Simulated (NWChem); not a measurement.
A series in which one site is exchanged, each optimised at PBE0/def2-SVP with NWChem, gas phase unless a solvent is named. This build's default masses of Se (78.918 u) and Br (79.917 u) are each other's, which moves their modes by up to 0.6 %. For some, no frequency run checked for a minimum. def2 effective core potentials on I; no spin-orbit coupling.

A: F/C=C\I (C$_{2}$H$_{2}$FI; site = I)
B: F/C=C\Br (C$_{2}$H$_{2}$BrF; site = Br)
C: F/C=C\Cl (C2H2ClF; site = Cl)
D: F/C=C\F (C₂H₂F₂; site = F)

```
quantity                                                A  B     C     D
---------------------------------------------------  ----  -  ----  ----
dipole (D), PBE0/def2-SVP                            1.74  ?  2.06  2.21
orbital gap (eV), PBE0/def2-SVP                      6.33  ?  7.42  7.98
vertical ionisation energy, ΔSCF, PBE/def2-SVP (eV)  8.94  ?  9.53  9.93
lowest singlet excitation, PBE/def2-SVPD, TDA (eV)   4.43  ?  5.94  6.18
```

**Question.** Some entries are withheld; supply them.

**Answer.** 
- dipole (D), PBE0/def2-SVP, B: 1.97
- orbital gap (eV), PBE0/def2-SVP, B: 7.24
- vertical ionisation energy, ΔSCF, PBE/def2-SVP (eV), B: 9.32
- lowest singlet excitation, PBE/def2-SVPD, TDA (eV), B: 5.31
